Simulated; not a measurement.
**Be5Au: element swaps in one structure**

Program: an electronic-structure code. Level of theory: DFT PBE, scalar-relativistic, plane waves, PAW. These are calculated values, not measurements.

### 1 The starting structure

It takes space group F-43m (No. 216, cubic). Conventional cell: a = 6.113 Å, b = 6.113 Å, c = 6.113 Å, α = 90.00°, β = 90.00°, γ = 90.00°. Be (site symmetry 3m) has 6 Be at 2.16 to 2.17 Å as nearest neighbours. Around Be (site symmetry -43m) lie 12 Be at 2.53 Å and 4 Au at 2.65 Å. Au (site symmetry -43m) has 16 Be at 2.54 to 2.65 Å as nearest neighbours.

As a file:

```xyz
6
Lattice="0.0000 3.0566 3.0566 3.0566 0.0000 3.0566 3.0566 3.0566 0.0000" Properties=species:S:1:pos:R:3 pbc="T T T"
Be    3.8187    2.2946    3.8187
Be    3.8187    3.8187    2.2946
Be    2.2946    2.2946    2.2946
Be    2.2946    3.8187    3.8187
Be    4.5850    4.5850    4.5850
Au    0.0000    0.0000    0.0000
```

It is the result of an earlier relaxation at this level (volume 9.52 Å³/atom; gap on the mesh: none (metal)).

### 2 Be → Li: the starting cell

Li5Au starts from the relaxed positions of Be5Au, with all lengths scaled by 1.164 from the atoms' radii.

### 3 A first look on a coarse mesh (Li5Au)

input.yaml reads:

```yaml
crystal:
  lattice:
    - [0.0, 3.5575491079, 3.5575491079]
    - [3.5575491079, 0.0, 3.5575491079]
    - [3.5575491079, 3.5575491079, 0.0]
  atoms:
    - { symbol: Li, position: [0.3753404988, 0.8739785036, 0.3753404988] }
    - { symbol: Li, position: [0.3753404988, 0.3753404988, 0.8739785036] }
    - { symbol: Li, position: [0.3753404988, 0.3753404988, 0.3753404988] }
    - { symbol: Li, position: [0.8739785036, 0.3753404988, 0.3753404988] }
    - { symbol: Li, position: [0.75, 0.75, 0.75] }
    - { symbol: Au, position: [0.0, 0.0, 0.0] }
basis:
  ecutwfc: 420
kpoints:
  mp_grid: { grid: [4, 4, 4] }
hamiltonian:
  xc: pbe
scf:
  occupations: { method: gaussian, width: 0.1 }
output:
  forces: true
  stress: true
  eigenvalues: true
```

On the command line:

```sh
> dft run input.yaml --threads 1 --pin off --max-ram 2560MiB --backend cpu --events-out ev --progress --plain --runs-dir out
```

**Question.** How long does this run take on 1 thread of Arm Neoverse V2, shared host, and how much memory does it need?

About 1.4 s, with a peak of 0.29 GiB.
